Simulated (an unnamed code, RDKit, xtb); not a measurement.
**C3H9FSSi2: ranking a sample of isomers**

Which of a sample of isomers of C3H9FSSi2 is the most stable in the gas at 298.15 K, and what are its properties? The sample is small against all isomers, and the most stable one of this formula need not be in it.

Plan: many cheap relaxations first (GFN2-xTB), then density-functional screening, relaxation at r2SCAN-D4/def2-SVP, vibrations (at GFN2-xTB) and a final energy. The numbers are computed, not measured.

## (1) Possible bonding patterns

Isomers were taken from a list of plausible structures; this is a sample, not all of them. That gives 14 candidates.

| label | SMILES | spin |
| --- | --- | --- |
| c061 | FC[Si@H]1C[Si@@H](S)C1 | singlet |
| c084 | F[Si@H]1C[C@@H](S[SiH3])C1 | singlet |
| c126 | F/C([SiH3])=C\C[SiH2]S | singlet |
| c171 | CS[SiH2]/C(F)=C\[SiH3] | singlet |
| c322 | C=C[Si@](C)(F)S[SiH3] | singlet |
| c386 | F[C@@H]1C[C@@H]1[SiH2]S[SiH3] | singlet |
| c534 | F/C=C\C[SiH2]S[SiH3] | singlet |
| c548 | F[C@@H]1[SiH2]C[C@H]1S[SiH3] | singlet |
| c623 | C=C(CF)S[SiH2][SiH3] | singlet |
| c701 | FC/C=C\[SiH2]S[SiH3] | singlet |
| c799 | C=C(F)C[SiH2]S[SiH3] | singlet |
| c854 | CS[C@@H]1C[Si@@H](F)[SiH2]1 | singlet |
| c871 | F[SiH2][SiH2]SC1CC1 | singlet |
| c937 | CS[Si@H]1C[Si@@H](F)C1 | singlet |

Candidates are built by distance geometry, with a force field where one applies, in up to four conformers (letters a to d).

## (2) Search with GFN2-xTB

All 49 starts are relaxed the same way. One of them, c937c (taken from a list of plausible isomers, embedded by distance geometry and MMFF94), in full:

The input, start.xyz:

```xyz
16
c937c
C     -0.151706     0.177991     1.629754
C      0.769334     3.717017     0.794904
C      0.340062     2.220249    -1.440409
F      2.545214     1.574110     0.248209
S     -1.515726     1.295203     1.164961
Si    -0.735137     2.865170     0.034016
Si     1.831880     2.832567    -0.404884
H      0.575175     0.783017     2.206782
H      0.328060    -0.219519     0.729686
H     -0.537137    -0.593110     2.250499
H     -1.795441     3.776607    -0.431241
H      0.878924     3.459183     1.879634
H      0.748521     4.773471     0.701263
H      2.787519     3.712746    -1.192302
H      0.217213     2.818169    -2.339091
H      0.343563     1.179537    -1.643611
```

Started as:

```
$ xtb start.xyz --gfn 2 --opt
```

Output, shortened:

```text
* xtb version 6.7.1
[...]
          :  # basis functions                  55          :
[...]
          :  # electrons                        42          :
[...]
          :  Hamiltonian                  GFN2-xTB          :
[...]
          :  net charge                          0          :
          :  unpaired electrons                  0          :
[...]
   *** convergence criteria satisfied after 14 iterations ***
[...]
   *** GEOMETRY OPTIMIZATION CONVERGED AFTER 8 ITERATIONS ***
[...]
   *** convergence criteria satisfied after 3 iterations ***
[...]
         ::                     SUMMARY                     ::
         :::::::::::::::::::::::::::::::::::::::::::::::::::::
         :: total energy             -22.494067407577 Eh    ::
         :: gradient norm              0.000565929535 Eh/a0 ::
         :: HOMO-LUMO gap              4.076335434713 eV    ::
         ::.................................................::
         :: SCC energy               -22.704677036458 Eh    ::
         :: -> isotropic ES            0.050632409703 Eh    ::
         :: -> anisotropic ES          0.002399584608 Eh    ::
         :: -> anisotropic XC          0.009170685270 Eh    ::
         :: -> dispersion             -0.013825531077 Eh    ::
         :: repulsion energy           0.210609628881 Eh    ::
         :: add. restraining           0.000000000000 Eh    ::
         :: total charge              -0.000000000000 e     ::
         :::::::::::::::::::::::::::::::::::::::::::::::::::::
[...]
        21        2.0000           -0.3609483              -9.8219 (HOMO)
        22                         -0.2111458              -5.7456 (LUMO)
[...]
     #   Z          covCN         q      C6AA      α(0)
     1   6          3.745    -0.047    21.492     6.613
     2   6          3.594    -0.267    26.704     7.483
     3   6          3.594    -0.267    26.704     7.483
     4   9          0.705    -0.282    12.124     4.111
     5  16          1.844    -0.329   155.372    20.980
     6  14          4.077     0.516    96.284    18.763
     7  14          3.913     0.557    95.337    18.673
     8   1          0.925     0.051     2.313     2.378
     9   1          0.925     0.050     2.315     2.379
    10   1          0.925     0.061     2.185     2.312
    11   1          0.921    -0.080     4.909     3.465
    12   1          0.925     0.035     2.522     2.483
    13   1          0.925     0.019     2.741     2.589
    14   1          0.922    -0.073     4.709     3.394
[...]
     #   Z sym  total        # sym  WBO       # sym  WBO       # sym  WBO
 ---------------------------------------------------------------------------
     1   6      3.977 --     5      1.007     9      0.987     8      0.986
                            10      0.983
     2   6      3.971 --    13      0.986    12      0.980     7      0.902
                             6      0.879
     3   6      3.971 --    15      0.986    16      0.980     7      0.902
                             6      0.880
     4   9      1.176 --     7      1.071
     5  16      2.146 --     1      1.007     6      0.965
     6  14      3.633 --     5      0.965     3      0.880     2      0.879
                            11      0.859
     7  14      3.782 --     4      1.071     2      0.902     3      0.902
                            14      0.867
     8   1      0.997 --     1      0.986
[...]
molecular dipole:
                 x           y           z       tot (Debye)
 q only:        0.311       0.668      -0.492
   full:        0.679       0.733      -0.598       2.958
molecular quadrupole (traceless):
[...]
          | TOTAL ENERGY              -22.494067407577 Eh   |
          | GRADIENT NORM               0.000565929535 Eh/α |
          | HOMO-LUMO GAP               4.076335434713 eV   |
           -------------------------------------------------
[...]
```

## (3) Distinct minima at GFN2-xTB

49 of the 49 relaxations converged; 2 ended on a minimum already found. 47 distinct structures remain, the lowest 22 here:

| label | start | SMILES after | spin | energy (kcal/mol) |
| --- | --- | --- | --- | --- |
| c322a | drawn | C=C[Si@](C)(F)S[SiH3] | singlet | 0.0 |
| c322b | drawn | C=C[Si@](C)(F)S[SiH3] | singlet | 0.7 |
| c322c | drawn | C=C[Si@](C)(F)S[SiH3] | singlet | 1.0 |
| c084b | drawn | F[Si@H]1C[C@@H](S[SiH3])C1 | singlet | 1.3 |
| c084a | drawn | F[Si@H]1C[C@@H](S[SiH3])C1 | singlet | 1.6 |
| c322d | drawn | C=C[Si@](C)(F)S[SiH3] | singlet | 1.8 |
| c871d | drawn | F[SiH2][SiH2]SC1CC1 | singlet | 4.7 |
| c871b | drawn | F[SiH2][SiH2]SC1CC1 | singlet | 5.2 |
| c871c | drawn | F[SiH2][SiH2]SC1CC1 | singlet | 6.3 |
| c871a | drawn | F[SiH2][SiH2]SC1CC1 | singlet | 6.3 |
| c937c | drawn | CS[Si@H]1C[Si@@H](F)C1 | singlet | 13.4 |
| c937b | drawn | CS[Si@H]1C[Si@@H](F)C1 | singlet | 14.3 |
| c937a | drawn | CS[Si@H]1C[Si@@H](F)C1 | singlet | 14.3 |
| c386a | drawn | F[C@@H]1C[C@@H]1[SiH2]S[SiH3] | singlet | 21.6 |
| c386c | drawn | F[C@@H]1C[C@@H]1[SiH2]S[SiH3] | singlet | 21.9 |
| c386b | drawn | F[C@@H]1C[C@@H]1[SiH2]S[SiH3] | singlet | 22.3 |
| c799b | drawn | C=C(F)C[SiH2]S[SiH3] | singlet | 23.0 |
| c799c | drawn | C=C(F)C[SiH2]S[SiH3] | singlet | 23.2 |
| c799a | drawn | C=C(F)C[SiH2]S[SiH3] | singlet | 23.3 |
| c799d | drawn | C=C(F)C[SiH2]S[SiH3] | singlet | 23.6 |
| c534c | drawn | F/C=C\C[SiH2]S[SiH3] | singlet | 25.7 |
| c534a | drawn | F/C=C\C[SiH2]S[SiH3] | singlet | 26.0 |

## (4) Single points on the low minima

A choice of the minima (the low ones first, few conformers of a pattern, up to a cap) and the lowest that fell apart get a single point at r2SCAN-D4/def2-SVP on the tight-binding geometry, and one at HF/STO-3G for comparison. The lowest singlets are also tried as triplets at the same geometry (label ending in t). Within 30 kcal/mol but not screened, among others: c322c, c322d, c871c, c871a, c937a, c386b, c799a, c799d, c534b, c534d and 2 more. The first, c322a:

The input, input.yaml:

```yaml
crystal:
  periodic: [false, false, false]
  atoms:
    - symbol: C
      position_ang: [0.637756, 0.848312, 2.960400]
    - symbol: C
      position_ang: [-0.353786, 0.623561, 2.111460]
    - symbol: C
      position_ang: [-0.792540, 2.351639, -0.536004]
    - symbol: F
      position_ang: [-1.145234, -0.462078, -0.329238]
    - symbol: S
      position_ang: [1.811712, 0.350718, -0.420936]
    - symbol: Si
      position_ang: [-0.202685, 0.735037, 0.240403]
    - symbol: Si
      position_ang: [2.090952, -1.713095, 0.104822]
    - symbol: H
      position_ang: [1.624925, 1.112209, 2.615769]
    - symbol: H
      position_ang: [0.512134, 0.777709, 4.029899]
    - symbol: H
      position_ang: [-1.327673, 0.358664, 2.505302]
    - symbol: H
      position_ang: [-0.752440, 2.295324, -1.619884]
    - symbol: H
      position_ang: [-1.817262, 2.565111, -0.247951]
    - symbol: H
      position_ang: [-0.173768, 3.186640, -0.224970]
    - symbol: H
      position_ang: [1.872988, -1.847851, 1.540890]
    - symbol: H
      position_ang: [3.474311, -1.937318, -0.278640]
    - symbol: H
      position_ang: [1.151898, -2.527006, -0.652801]
basis:
  gaussian: {orbitals: def2-SVP}
hamiltonian: {xc: r2scan, dispersion: d4}
scf: {lower_state_search: "off"}
```

Started as:

```
$ dft run input.yaml --threads 4 --pin off --max-ram 7830MiB --events-out events.jsonl --progress --plain --runs-dir runs
```

Output, shortened:

```text
Warning: RAYON_NUM_THREADS=4 ignored (pool sized by the plan → 4); use --threads N
Functional definition: r2SCAN
  name "r2SCAN"
[...]
1741 factors; their error is unknown
[...]
mean field -32550.03007887 eV, -1196.1915421958 hartree, gradient 3.8e-6 eV, S^2 0.000000; 0 other end points of the search recorded, 0 dependent functions left out
reference -32550.03009156 eV, -1196.1915426621 hartree; 40, 40 occupied and 115, 115 virtual orbitals, 1741 factors
Total energy: -32550.15609171 eV, -1196.1961730819 hartree
Checks for a lower state left out: stability, starts, cluster_reference, orbital_swaps, neighbouring_geometries, increment
```

It took 2.4 s on 4 threads of Arm Neoverse V1, shared host; peak memory 0.22 GiB.

Relative energies in kcal/mol, each column from its lowest structure that stays in one piece:

| label | SMILES | spin | GFN2-xTB | HF/STO-3G | r2SCAN-D4/def2-SVP |
| --- | --- | --- | --- | --- | --- |
| c322a | C=C[Si@](C)(F)S[SiH3] | singlet | 0.0 | 18.3 | 0.0 |
| c322b | C=C[Si@](C)(F)S[SiH3] | singlet | 0.7 | 18.5 | 0.8 |
| c937c | CS[Si@H]1C[Si@@H](F)C1 | singlet | 13.4 | 1.1 | 4.2 |
| c937b | CS[Si@H]1C[Si@@H](F)C1 | singlet | 14.3 | 0.0 | 4.9 |
| c084a | F[Si@H]1C[C@@H](S[SiH3])C1 | singlet | 1.6 | 22.1 | 31.0 |
| c084b | F[Si@H]1C[C@@H](S[SiH3])C1 | singlet | 1.3 | 24.6 | 33.2 |
| c871b | F[SiH2][SiH2]SC1CC1 | singlet | 5.2 | 45.0 | 46.3 |
| c871d | F[SiH2][SiH2]SC1CC1 | singlet | 4.7 | 45.3 | 47.6 |
| c799b | C=C(F)C[SiH2]S[SiH3] | singlet | 23.0 | 42.1 | 51.1 |
| c799c | C=C(F)C[SiH2]S[SiH3] | singlet | 23.2 | 41.6 | 52.0 |
| c534a | F/C=C\C[SiH2]S[SiH3] | singlet | 26.0 | 44.1 | 54.6 |
| c534c | F/C=C\C[SiH2]S[SiH3] | singlet | 25.7 | 43.7 | 54.6 |
| c701b | FC/C=C\[SiH2]S[SiH3] | singlet | 28.8 | 50.6 | 57.1 |
| c386a | F[C@@H]1C[C@@H]1[SiH2]S[SiH3] | singlet | 21.6 | 41.6 | 58.6 |
| c386c | F[C@@H]1C[C@@H]1[SiH2]S[SiH3] | singlet | 21.9 | 41.8 | 59.5 |
| c701d | FC/C=C\[SiH2]S[SiH3] | singlet | 28.9 | 51.2 | 60.4 |
| c322at | C=C[Si@](C)(F)S[SiH3] | triplet | – | – | 93.7 |
| c937ct | CS[Si@H]1C[Si@@H](F)C1 | triplet | – | – | 128.9 |

Measured from c322a, GFN2-xTB misplaces c871d by 43 kcal/mol against r2SCAN-D4/def2-SVP, so minima dropped on its energies alone could hide the lowest isomer.

## (5) Relaxing the best candidates

3 candidates are relaxed at r2SCAN-D4/def2-SVP (chosen among the lowest in one piece, one conformer a pattern). The first, c322a:

Edit input.yaml of step 4 so:

```diff
@@ -37,3 +37,4 @@
   gaussian: {orbitals: def2-SVP}
-hamiltonian: {xc: r2scan, dispersion: d4}
+hamiltonian: {xc: {name: r2SCAN}, dispersion: d4}
 scf: {lower_state_search: "off"}
+relax: {f_tol: 0.006}
```

Started as:

```
$ dft run input.yaml --threads 4 --pin off --max-ram 7830MiB --events-out events.jsonl --progress --plain --runs-dir runs
```

Output:

```text
Warning: RAYON_NUM_THREADS=4 ignored (pool sized by the plan → 4); use --threads N
The last accepted step is kept in runs//last_step.txt (removed where the run ends without a failure and the disk answers)
[... 2 set-up lines as earlier in the session ...]
  parameter k0 = 0.174
  parameter k1 = 0.065
  parameter a1 = 4.9479
  exchange = r2scan_x(k0 = k0, k1 = k1, a1 = a1)
  correlation = r2scan_c
these checks for a lower state are left out or cut short: stability, starts, cluster_reference, orbital_swaps, neighbouring_geometries, increment
1741 factors; their error is unknown
mean field evaluation 1: about -32539.3955 eV, gradient 6.7e1 eV
mean field evaluation 2: about -32533.1689 eV, gradient 8.3e1 eV
mean field evaluation 4: about -32550.1035 eV, gradient 4.9e0 eV
mean field evaluation 8: about -32550.1503 eV, gradient 1.9e-1 eV
mean field evaluation 16: about -32550.0301 eV, gradient 7.5e-4 eV
mean field -32550.03007832 eV, -1196.1915421753 hartree, gradient 3.6e-6 eV, S^2 0.000000; 0 other end points of the search recorded, 0 dependent functions left out
the calculation of the forces begins
reference -32550.03009101 eV, -1196.1915426416 hartree; 40, 40 occupied and 115, 115 virtual orbitals, 1741 factors
relax step   1: F+E_penalty+E_count = -32550.15607846 eV  Δ(F+E_penalty+E_count) = +0.000e0 eV  max|allowed force component| = 1.237e0 eV/Å  Δτ_max = 0.0000 Å  (20 SCF iters, accepted)
these checks for a lower state are left out or cut short: stability, starts, cluster_reference, orbital_swaps, neighbouring_geometries, increment
1741 factors; their error is unknown
mean field -32550.14014048 eV, -1196.1955868851 hartree, gradient 1.2e-6 eV, S^2 0.000000; 0 other end points of the search recorded, 0 dependent functions left out
the calculation of the forces begins
reference -32550.14015314 eV, -1196.1955873504 hartree; 40, 40 occupied and 115, 115 virtual orbitals, 1741 factors
relax step   2: F+E_penalty+E_count = -32550.26658751 eV  Δ(F+E_penalty+E_count) = -1.105e-1 eV  max|allowed force component| = 4.341e-1 eV/Å  Δτ_max = 0.1065 Å  (20 SCF iters, accepted)
these checks for a lower state are left out or cut short: stability, starts, cluster_reference, orbital_swaps, neighbouring_geometries, increment
1741 factors; their error is unknown
mean field evaluation 32: about -32550.2553 eV, gradient 2.8e0 eV
mean field -32550.15106335 eV, -1196.1959882933 hartree, gradient 1.1e-6 eV, S^2 0.000000; 0 other end points of the search recorded, 0 dependent functions left out
the calculation of the forces begins
reference -32550.15107604 eV, -1196.1959887597 hartree; 40, 40 occupied and 115, 115 virtual orbitals, 1741 factors
relax step   3: F+E_penalty+E_count = -32550.27750988 eV  Δ(F+E_penalty+E_count) = -1.092e-2 eV  max|allowed force component| = 3.183e-1 eV/Å  Δτ_max = 0.0495 Å  (21 SCF iters, accepted)
[... from here on, the SCF cycles and remarks between the steps are left out ...]
relax step   4: F+E_penalty+E_count = -32550.27055465 eV  Δ(F+E_penalty+E_count) = +6.955e-3 eV  max|allowed force component| = 5.085e-1 eV/Å  Δτ_max = 0.2000 Å  (18 SCF iters, rejected (line search))
relax step   5: F+E_penalty+E_count = -32550.28696672 eV  Δ(F+E_penalty+E_count) = -9.457e-3 eV  max|allowed force component| = 1.777e-1 eV/Å  Δτ_max = 0.0978 Å  (20 SCF iters, accepted)
relax step   6: F+E_penalty+E_count = -32550.28993055 eV  Δ(F+E_penalty+E_count) = -2.964e-3 eV  max|allowed force component| = 8.412e-2 eV/Å  Δτ_max = 0.1000 Å  (19 SCF iters, accepted)
relax step   7: F+E_penalty+E_count = -32550.29110835 eV  Δ(F+E_penalty+E_count) = -1.178e-3 eV  max|allowed force component| = 3.028e-2 eV/Å  Δτ_max = 0.0392 Å  (21 SCF iters, accepted)
relax step   8: F+E_penalty+E_count = -32550.29218821 eV  Δ(F+E_penalty+E_count) = -1.080e-3 eV  max|allowed force component| = 4.839e-2 eV/Å  Δτ_max = 0.0653 Å  (20 SCF iters, accepted)
relax step   9: F+E_penalty+E_count = -32550.29313620 eV  Δ(F+E_penalty+E_count) = -9.480e-4 eV  max|allowed force component| = 8.793e-2 eV/Å  Δτ_max = 0.0716 Å  (20 SCF iters, accepted)
relax step  10: F+E_penalty+E_count = -32550.29457691 eV  Δ(F+E_penalty+E_count) = -1.441e-3 eV  max|allowed force component| = 1.090e-1 eV/Å  Δτ_max = 0.0816 Å  (20 SCF iters, accepted)
relax step  11: F+E_penalty+E_count = -32550.29642154 eV  Δ(F+E_penalty+E_count) = -1.845e-3 eV  max|allowed force component| = 1.603e-1 eV/Å  Δτ_max = 0.0930 Å  (20 SCF iters, accepted)
relax step  12: F+E_penalty+E_count = -32550.29727191 eV  Δ(F+E_penalty+E_count) = -8.504e-4 eV  max|allowed force component| = 2.091e-1 eV/Å  Δτ_max = 0.1169 Å  (20 SCF iters, accepted)
relax step  13: F+E_penalty+E_count = -32550.30049188 eV  Δ(F+E_penalty+E_count) = -3.220e-3 eV  max|allowed force component| = 1.490e-1 eV/Å  Δτ_max = 0.0508 Å  (20 SCF iters, accepted)
relax step  14: F+E_penalty+E_count = -32550.30247225 eV  Δ(F+E_penalty+E_count) = -1.980e-3 eV  max|allowed force component| = 8.095e-2 eV/Å  Δτ_max = 0.0285 Å  (21 SCF iters, accepted)
relax step  15: F+E_penalty+E_count = -32550.30349455 eV  Δ(F+E_penalty+E_count) = -1.022e-3 eV  max|allowed force component| = 3.952e-2 eV/Å  Δτ_max = 0.0389 Å  (21 SCF iters, accepted)
relax step  16: F+E_penalty+E_count = -32550.30401169 eV  Δ(F+E_penalty+E_count) = -5.171e-4 eV  max|allowed force component| = 2.292e-2 eV/Å  Δτ_max = 0.0275 Å  (21 SCF iters, accepted)
relax step  17: F+E_penalty+E_count = -32550.30417610 eV  Δ(F+E_penalty+E_count) = -1.644e-4 eV  max|allowed force component| = 2.855e-2 eV/Å  Δτ_max = 0.0344 Å  (21 SCF iters, accepted)
relax step  18: F+E_penalty+E_count = -32550.30422379 eV  Δ(F+E_penalty+E_count) = -4.768e-5 eV  max|allowed force component| = 1.722e-2 eV/Å  Δτ_max = 0.0090 Å  (13 SCF iters, accepted)
these checks for a lower state are left out or cut short: stability, starts, cluster_reference, orbital_swaps, neighbouring_geometries, increment
1741 factors; their error is unknown
mean field -32550.17822608 eV, -1196.1969865054 hartree, gradient 2.5e-6 eV, S^2 0.000000; 0 other end points of the search recorded, 0 dependent functions left out
the calculation of the forces begins
reference -32550.17823876 eV, -1196.1969869713 hartree; 40, 40 occupied and 115, 115 virtual orbitals, 1741 factors
relax step  19: F+E_penalty+E_count = -32550.30425145 eV  Δ(F+E_penalty+E_count) = -2.767e-5 eV  max|allowed force component| = 5.817e-3 eV/Å  Δτ_max = 0.0080 Å  (13 SCF iters, accepted)
Total energy: -32550.30426413 eV, -1196.2016183181 hartree
Atom 0 at     0.703382     0.864033     3.030175 Å, force     0.000622    -0.004236    -0.001083 eV/Å
Atom 1 at    -0.324501     0.817800     2.168552 Å, force    -0.001259     0.001944     0.001379 eV/Å
Atom 2 at    -0.854150     2.228332    -0.546398 Å, force    -0.001025     0.001837    -0.002257 eV/Å
Atom 3 at    -0.966657    -0.582133    -0.185282 Å, force    -0.002378    -0.004802    -0.002986 eV/Å
Atom 4 at     1.901387     0.488917    -0.271022 Å, force    -0.000952    -0.000968     0.003306 eV/Å
Atom 5 at    -0.149607     0.746357     0.319709 Å, force     0.005817     0.002974     0.003788 eV/Å
Atom 6 at     2.041281    -1.654382    -0.021405 Å, force    -0.002948     0.000919    -0.005257 eV/Å
Atom 7 at     1.742159     0.843777     2.677394 Å, force     0.002191     0.001614    -0.001225 eV/Å
Atom 8 at     0.552562     0.920531     4.114891 Å, force    -0.001740     0.000934     0.001167 eV/Å
Atom 9 at    -1.346376     0.837114     2.578501 Å, force    -0.000924     0.001147     0.000749 eV/Å
Atom 10 at    -0.819443     2.095122    -1.638743 Å, force    -0.000339    -0.000382     0.000468 eV/Å
Atom 11 at    -1.903062     2.386337    -0.246919 Å, force    -0.000009    -0.000324     0.000308 eV/Å
Atom 12 at    -0.286330     3.136733    -0.289913 Å, force     0.000108    -0.000684    -0.000416 eV/Å
Atom 13 at     1.401275    -2.080842     1.255736 Å, force     0.000696     0.001105    -0.000472 eV/Å
Atom 14 at     3.500643    -1.952730     0.018065 Å, force     0.001424    -0.000707     0.000515 eV/Å
Atom 15 at     1.418726    -2.377389    -1.164820 Å, force     0.000717    -0.000374     0.002017 eV/Å
Dipole moment:    -0.121107     0.198244     0.249161 e Å
Checks for a lower state left out: stability, starts, cluster_reference, orbital_swaps, neighbouring_geometries, increment
```

Wall time 54 s (4 threads of Arm Neoverse V1, shared host); peak memory 0.24 GiB.

Energy change by step (eV): 0.0000, -0.1105, -0.1214, -0.1145, -0.1309, -0.1339, -0.1350, -0.1361, -0.1371, -0.1385, -0.1403, -0.1412, -0.1444, -0.1464, -0.1474, -0.1479, -0.1481, -0.1481, -0.1482.

After the run. Bond lengths: C1–C2 1.342 Å, C2–Si6 1.858 Å, C3–Si6 1.855 Å, F4–Si6 1.639 Å, S5–Si6 2.150 Å, S5–Si7 2.162 Å, C1–H8 1.097 Å, C1–H9 1.097 Å, C2–H10 1.101 Å, C3–H11 1.101 Å, C3–H12 1.102 Å, C3–H13 1.102 Å, Si7–H14 1.491 Å, Si7–H15 1.490 Å, Si7–H16 1.489 Å. Some angles: C1–C2–Si6 124.6°, C2–Si6–C3 113.4°, C2–Si6–F4 106.9°, C2–Si6–S5 111.6°, C3–Si6–F4 108.3°, C3–Si6–S5 109.2°, F4–Si6–S5 107.1°, Si6–S5–Si7 98.6°, C1–C2–H10 118.1°, Si6–C2–H10 117.3°.

(Continued in part 2 of 2.)
